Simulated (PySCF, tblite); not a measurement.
# C₂₀H₄₀S₂Si₁₉: electronic excitations, NMR shifts, part 2 of 2

tblite 0.8.0 and PySCF 2.14.0. Atoms count from 0.

### Step 4. NMR shifts: GIAO PBE/pcSseg-1

Job settings and geometry (Å):

```
{"job": {"kind": "nmr", "basis": "pcSseg-1", "pop": false, "xc": "PBE"}, "charge": 0, "multiplicity": 1}
C     -3.122894     0.181368    -2.919819
C     -3.107490     0.156589     2.241024
Si    -3.126672     0.130539     0.336971
C     -3.086809     1.901882    -0.351657
Si    -3.146069     1.952680    -2.249421
Si    -3.118088     1.910931     2.943906
C      3.070255     0.180512    -2.926375
C     -0.027588     0.151787    -2.844180
C      1.535612    -0.773250    -0.345455
Si     1.545912    -0.747850    -2.260781
C      1.509165    -2.526480    -2.945295
C     -1.594587    -0.773936    -0.337904
Si    -1.598404    -0.747674    -2.253685
C     -1.560332    -2.525183    -2.943250
C     -0.043392    -3.383343    -0.403411
Si    -0.023880    -3.433943    -2.315445
C      3.053569     0.146739     2.232980
Si     3.079086     0.117202     0.326995
C     -0.032162     0.120241     2.245008
Si    -0.028211     0.135992     0.313506
Si     1.524026    -0.751020     2.890939
C      1.445200    -2.542334     2.231327
Si     1.520143    -2.552835     0.317312
Si    -1.582742    -0.756215     2.899181
C     -1.543328    -2.546412     2.256093
Si    -1.586311    -2.544198     0.352702
Si    -0.044079    -3.383552     3.055775
C      1.545304     2.809332    -2.911912
C      3.040298     1.893101    -0.354888
Si     3.099045     1.949561    -2.251392
C     -1.592482     2.810296    -2.912352
C     -0.023369     1.946392    -0.327672
Si    -0.023444     1.959113    -2.241537
C      1.542668     2.759563     2.256381
Si     1.530955     2.809773     0.349443
Si     3.079518     1.898598     2.942974
C     -1.579443     2.766567     2.257689
Si    -1.572654     2.815817     0.350761
Si    -0.018952     1.899253     2.904449
H     -3.108312     0.194162    -4.006176
H     -4.032280    -0.335008    -2.629075
H     -3.997195    -0.357992     2.598652
H     -4.371635    -0.576280    -0.088462
H     -3.973050     2.410200     0.022543
H     -4.366436     2.663530    -2.715148
H     -4.353503     2.633563     2.568633
H     -3.099942     1.889974     4.420329
H      3.054415     0.195491    -4.012691
H      3.978411    -0.339138    -2.637714
H     -0.030122     0.158209    -3.933348
H      1.502696    -2.511740    -4.031399
H      2.407678    -3.058556    -2.649016
H     -2.460549    -3.056843    -2.650681
H     -1.552731    -2.506820    -4.029143
H     -0.029408    -4.841320    -2.782633
H      3.935751    -0.381526     2.589138
H      4.321285    -0.585160    -0.103369
H      1.558985    -0.802779     4.376202
H      2.721668    -3.330739    -0.084216
H     -1.624689    -0.769742     4.387647
H     -2.430197    -3.061644     2.618970
H     -2.778923    -3.333769    -0.086882
H      0.002080    -3.088806     4.502906
H     -0.010771    -4.850351     2.974135
H      1.551740     3.855318    -2.622639
H      1.545036     2.789966    -3.998331
H      3.927856     2.397901     0.020544
H      4.318225     2.661037    -2.716611
H     -1.598048     3.856829    -2.624716
H     -1.592969     2.789286    -3.998851
H      1.538172     3.785097     2.621094
H      1.558197     4.244219    -0.064992
H      4.317177     2.615579     2.566437
H      3.052020     1.878925     4.418802
H     -1.571610     3.792432     2.621383
H     -1.604040     4.249580    -0.065817
H     -0.017387     1.908721     4.394477
S      2.959053    -3.371859     2.885261
H      2.683505    -4.601673     2.437277
S     -0.001604    -5.144911     0.151771
H     -1.244723    -5.468992    -0.222796
```

Level: GIAO PBE/pcSseg-1 NMR shielding, non-relativistic, gas phase.

The program printed:

```text
start: PBE on a coarse grid of 73397 points
cycle   1  E = -7077.8316258269  dE =  6.113e+00  |g| = 1.969e+00  |ddm| = 1.053e+01
cycle   2  E = -7075.6569124871  dE =  2.175e+00  |g| = 3.399e+00  |ddm| = 6.372e+00
cycle   3  E = -7078.4548358062  dE = -2.798e+00  |g| = 1.100e+00  |ddm| = 6.335e+00
cycle   4  E = -7078.7831884168  dE = -3.284e-01  |g| = 1.983e-01  |ddm| = 2.763e+00
cycle   5  E = -7078.7904574232  dE = -7.269e-03  |g| = 1.167e-01  |ddm| = 5.212e-01
cycle   6  E = -7078.7941451444  dE = -3.688e-03  |g| = 2.655e-02  |ddm| = 2.204e-01
cycle   7  E = -7078.7942813470  dE = -1.362e-04  |g| = 1.546e-02  |ddm| = 7.716e-02
cycle   8  E = -7078.7943467412  dE = -6.539e-05  |g| = 3.128e-03  |ddm| = 3.208e-02
final grid: 581836 points
cycle   9  E = -7079.1125991826  dE = -1.993e-04  |g| = 2.892e-02  |ddm| = 2.106e-01
cycle  10  E = -7079.1118106163  dE =  7.886e-04  |g| = 6.065e-02  |ddm| = 1.314e-01
cycle  11  E = -7079.1127655323  dE = -9.549e-04  |g| = 1.328e-02  |ddm| = 1.178e-01
cycle  12  E = -7079.1128162785  dE = -5.075e-05  |g| = 2.525e-03  |ddm| = 2.984e-02
cycle  13  E = -7079.1128174764  dE = -1.198e-06  |g| = 9.668e-04  |ddm| = 5.591e-03
cycle  14  E = -7079.1128147731  dE =  2.703e-06  |g| = 2.388e-04  |ddm| = 2.148e-03
cycle  15  E = -7079.1128141686  dE =  6.045e-07  |g| = 9.188e-05  |ddm| = 6.123e-04
converged SCF energy = -7079.1128141686

GIAO shielding tensors (ppm)
atom      isotropic    diamagn.    paramagn.     s11        s22        s33       span
  0 C      176.250     261.789     -85.539    170.834    177.569    180.348      9.514
  1 C      184.699     263.401     -78.702    175.894    182.021    196.183     20.290
  2 Si     360.194     883.132    -522.938    331.233    368.274    381.074     49.842
  3 C      186.206     265.783     -79.577    173.291    183.266    202.061     28.771
  4 Si     357.901     882.931    -525.031    335.225    367.787    370.690     35.464
  5 Si     382.012     881.649    -499.638    357.124    366.166    422.745     65.620
  6 C      176.095     261.504     -85.408    170.616    177.273    180.398      9.782
  7 C      166.378     265.553     -99.175    162.672    163.518    172.944     10.272
  8 C      174.023     265.694     -91.671    164.647    174.239    183.183     18.536
  9 Si     344.102     881.766    -537.664    332.495    343.660    356.150     23.655
 10 C      176.204     262.255     -86.051    164.331    177.416    186.866     22.536
 11 C      172.105     266.736     -94.631    167.432    172.354    176.530      9.098
 12 Si     343.158     881.944    -538.785    331.594    343.831    354.050     22.456
 13 C      176.036     262.697     -86.660    164.490    177.265    186.354     21.864
 14 C      168.035     262.438     -94.403    152.100    160.054    191.951     39.851
 15 Si     330.342     883.704    -553.362    278.560    343.207    369.258     90.699
 16 C      189.049     263.205     -74.157    177.686    190.746    198.714     21.028
 17 Si     360.676     882.119    -521.442    334.556    367.679    379.794     45.238
 18 C      171.655     266.299     -94.644    168.744    169.714    176.507      7.763
 19 Si     354.761     878.598    -523.837    348.424    356.442    359.417     10.993
 20 Si     349.818     883.210    -533.391    318.802    355.976    374.677     55.875
 21 C      177.578     258.080     -80.502    165.230    171.564    195.941     30.710
 22 Si     338.154     881.526    -543.372    300.917    338.778    374.767     73.850
 23 Si     352.387     883.475    -531.088    324.789    363.498    368.875     44.086
 24 C      180.496     262.958     -82.463    170.990    177.054    193.443     22.453
 25 Si     354.023     883.292    -529.269    316.544    359.224    386.300     69.756
 26 Si     372.323     881.430    -509.107    304.070    366.331    446.567    142.497
 27 C      175.953     261.447     -85.494    170.583    176.572    180.703     10.121
 28 C      186.194     265.463     -79.269    173.395    183.105    202.081     28.686
 29 Si     358.013     882.733    -524.720    335.378    367.923    370.738     35.360
 30 C      175.961     261.554     -85.594    170.418    176.781    180.683     10.266
 31 C      177.912     266.504     -88.592    171.518    176.400    185.817     14.299
 32 Si     342.137     881.798    -539.661    328.595    345.155    352.661     24.066
 33 C      184.141     262.939     -78.799    175.950    181.606    194.865     18.916
 34 Si     359.903     882.853    -522.950    333.763    365.346    380.600     46.837
 35 Si     381.984     881.490    -499.505    357.502    366.188    422.263     64.761
 36 C      184.719     262.929     -78.211    176.513    182.331    195.312     18.799
 37 Si     359.385     883.042    -523.657    333.661    364.262    380.233     46.572
 38 Si     355.654     883.368    -527.714    327.003    367.993    371.965     44.961
 39 H       31.773      33.399      -1.626     27.513     28.404     39.401     11.888
 40 H       31.088      33.599      -2.511     26.879     28.865     37.520     10.641
 41 H       31.858      31.365       0.493     26.297     27.823     41.454     15.157
 42 H       26.035      33.544      -7.509     22.183     24.372     31.551      9.368
 43 H       31.331      32.304      -0.973     23.980     29.488     40.525     16.545
 44 H       26.044      29.026      -2.982     21.779     22.464     33.889     12.110
 45 H       26.616      28.510      -1.893     22.428     23.598     33.824     11.396
 46 H       26.759      28.269      -1.510     23.148     23.341     33.788     10.639
 47 H       31.750      33.146      -1.396     27.547     28.301     39.402     11.854
 48 H       31.010      33.163      -2.153     26.740     28.940     37.350     10.609
 49 H       32.095      38.350      -6.256     29.175     29.292     37.818      8.643
 50 H       31.852      33.562      -1.710     27.337     28.287     39.931     12.594
 51 H       30.669      33.660      -2.991     26.722     29.069     36.216      9.495
 52 H       30.832      34.768      -3.936     26.971     29.005     36.520      9.549
 53 H       31.869      33.972      -2.104     27.343     28.400     39.863     12.521
 54 H       25.765      31.886      -6.120     21.062     24.555     31.678     10.616
 55 H       31.399      30.443       0.957     24.816     28.951     40.431     15.615
 56 H       25.806      32.416      -6.610     22.101     24.305     31.013      8.912
 57 H       26.615      33.343      -6.729     23.293     25.039     31.512      8.220
 58 H       25.999      34.684      -8.685     22.568     25.918     29.511      6.942
 59 H       26.278      32.951      -6.673     22.297     24.684     31.852      9.555
 60 H       31.783      31.594       0.189     26.380     27.398     41.572     15.192
 61 H       26.587      35.623      -9.035     23.479     24.630     31.653      8.174
 62 H       26.854      30.707      -3.853     23.511     24.924     32.127      8.617
 63 H       25.509      30.853      -5.344     20.325     25.673     30.530     10.205
 64 H       31.053      33.034      -1.981     26.806     28.736     37.618     10.812
 65 H       31.824      33.089      -1.264     27.720     28.286     39.467     11.747
 66 H       31.320      32.023      -0.703     24.032     29.498     40.428     16.397
 67 H       26.028      28.869      -2.841     21.781     22.439     33.863     12.082
 68 H       31.059      33.091      -2.032     26.815     28.727     37.634     10.819
 69 H       31.824      33.148      -1.324     27.716     28.302     39.453     11.737
 70 H       31.881      30.673       1.208     26.366     27.628     41.650     15.284
 71 H       25.988      33.192      -7.204     21.862     24.418     31.683      9.820
 72 H       26.612      28.282      -1.670     22.496     23.530     33.810     11.313
 73 H       26.789      28.194      -1.405     23.110     23.528     33.729     10.619
 74 H       31.878      30.703       1.175     26.388     27.617     41.630     15.242
 75 H       25.983      33.270      -7.287     21.854     24.427     31.669      9.815
 76 H       26.342      32.479      -6.137     22.868     24.238     31.921      9.053
 77 S      491.055    1054.862    -563.807    319.907    438.705    714.553    394.646
 78 H       29.576      30.754      -1.178     20.554     28.837     39.337     18.783
 79 S      482.380    1057.761    -575.382    343.614    428.388    675.137    331.523
 80 H       29.648      32.469      -2.821     21.926     27.801     39.218     17.293
```

Wall time 54 s (8 threads of Intel Xeon 6975P-C, shared host); peak memory 5.4 GiB.

Shifts follow as δ = σ(reference) − σ, with reference shieldings (ppm) from runs at the same level and on the same kind of geometry: 1H TMS 31.64, 13C TMS 182.6, 29Si TMS 330.5. The references are single molecules in the gas phase.

```tsv
atoms	environment	σ (ppm)	δ (ppm)
C7	carbon bonded to 3 Si, H	166.4	16.2
C14	carbon bonded to S, 3 Si	168.0	14.6
C18	carbon bonded to 4 Si	171.7	11.0
C11	carbon bonded to 4 Si	172.1	10.5
C8	carbon bonded to 4 Si	174.0	8.6
C27	carbon bonded to 2 Si, 2 H	176.0	6.7
C30	carbon bonded to 2 Si, 2 H	176.0	6.7
C13	carbon bonded to 2 Si, 2 H	176.0	6.6
C6	carbon bonded to 2 Si, 2 H	176.1	6.5
C10	carbon bonded to 2 Si, 2 H	176.2	6.4
C0	carbon bonded to 2 Si, 2 H	176.3	6.4
C21	carbon bonded to S, 3 Si	177.6	5.0
C31	carbon bonded to 4 Si	177.9	4.7
C24	carbon bonded to 3 Si, H	180.5	2.1
C33	carbon bonded to 3 Si, H	184.1	-1.5
C1	carbon bonded to 3 Si, H	184.7	-2.1
C36	carbon bonded to 3 Si, H	184.7	-2.1
C28	carbon bonded to 3 Si, H	186.2	-3.6
C3	carbon bonded to 3 Si, H	186.2	-3.6
C16	carbon bonded to 3 Si, H	189.0	-6.4
H63	hydrogen on a silicon bonded to 2 C	25.51	6.13
H54	hydrogen on a silicon bonded to 3 C	25.77	5.87
H56	hydrogen on a silicon bonded to 3 C	25.81	5.83
H75	hydrogen on a silicon bonded to 3 C	25.98	5.66
H71	hydrogen on a silicon bonded to 3 C	25.99	5.65
H58	hydrogen on a silicon bonded to 3 C	26.00	5.64
H67	hydrogen on a silicon bonded to 3 C	26.03	5.61
H42	hydrogen on a silicon bonded to 3 C	26.04	5.60
H44	hydrogen on a silicon bonded to 3 C	26.04	5.60
H59	hydrogen on a silicon bonded to 3 C	26.28	5.36
H76	hydrogen on a silicon bonded to 3 C	26.34	5.30
H61	hydrogen on a silicon bonded to 3 C	26.59	5.05
H72	hydrogen on a silicon bonded to 2 C	26.61	5.03
H57	hydrogen on a silicon bonded to 3 C	26.61	5.03
H45	hydrogen on a silicon bonded to 2 C	26.62	5.02
H46	hydrogen on a silicon bonded to 2 C	26.76	4.88
H73	hydrogen on a silicon bonded to 2 C	26.79	4.85
H62	hydrogen on a silicon bonded to 2 C	26.85	4.79
H78	hydrogen on a sulfur bonded to C	29.58	2.06
H80	hydrogen on a sulfur bonded to C	29.65	1.99
```

Ring of atoms C0, Si2, C3, Si4, C11, Si12: NICS(0) -1.9, NICS(1) -2.0, NICS(1)zz 1.5 ppm (means of both faces).

Ring of atoms C0, Si4, C7, Si12, C30, Si32: NICS(0) -1.7, NICS(1) -1.6, NICS(1)zz 2.3 ppm (means of both faces).

Ring of atoms C1, Si2, C3, Si5, C36, Si37: NICS(0) -1.8, NICS(1) -2.3, NICS(1)zz -0.5 ppm (means of both faces).

### Step 5. Outcome

What follows sums up all 2 parts.

| quantity | value |
| --- | --- |
| lowest singlet (PBE0/6-31G*) | 4.82 eV (257 nm), f = 0.001 |
| brightest single state of those computed | state 3, 5.23 eV, f = 0.004 |
| lowest triplet | 4.45 eV |
| 13C shifts against TMS (PBE/pcSseg-1) | 16.2, 14.6, 11.0, 10.5, 8.6, 6.7, 6.7, 6.6, 6.5, 6.4, 6.4, 5.0, 4.7, 2.1 ppm and more |
| 1H shifts against TMS (PBE/pcSseg-1) | 6.13, 5.87, 5.83, 5.66, 5.65, 5.64, 5.61, 5.60, 5.60, 5.36, 5.30, 5.05, 5.03, 5.03 ppm and more |
| 29Si shifts against TMS (PBE/pcSseg-1) | 0.2, -7.6, -11.6, -12.6, -13.6, -19.3, -21.8, -23.5, -24.2, -25.1, -27.4, -27.5, -28.8, -29.4 ppm and more |
| shieldings of S (PBE/pcSseg-1) | S79 482.4, S77 491.1 ppm |

**Reading.** The first singlet state (HOMO→LUMO 0.71, HOMO→LUMO+3 0.09) lies at 4.82 eV and is dark; of the 6 states computed, the strongest absorption comes from states 5 to 6 together at 5.45 eV (the last computed, so partners may be missing). The lowest triplet lies 0.37 eV below the lowest singlet. At PBE/pcSseg-1: The largest span, 395 ppm, is at S77, where the paramagnetic term is -564 ppm.
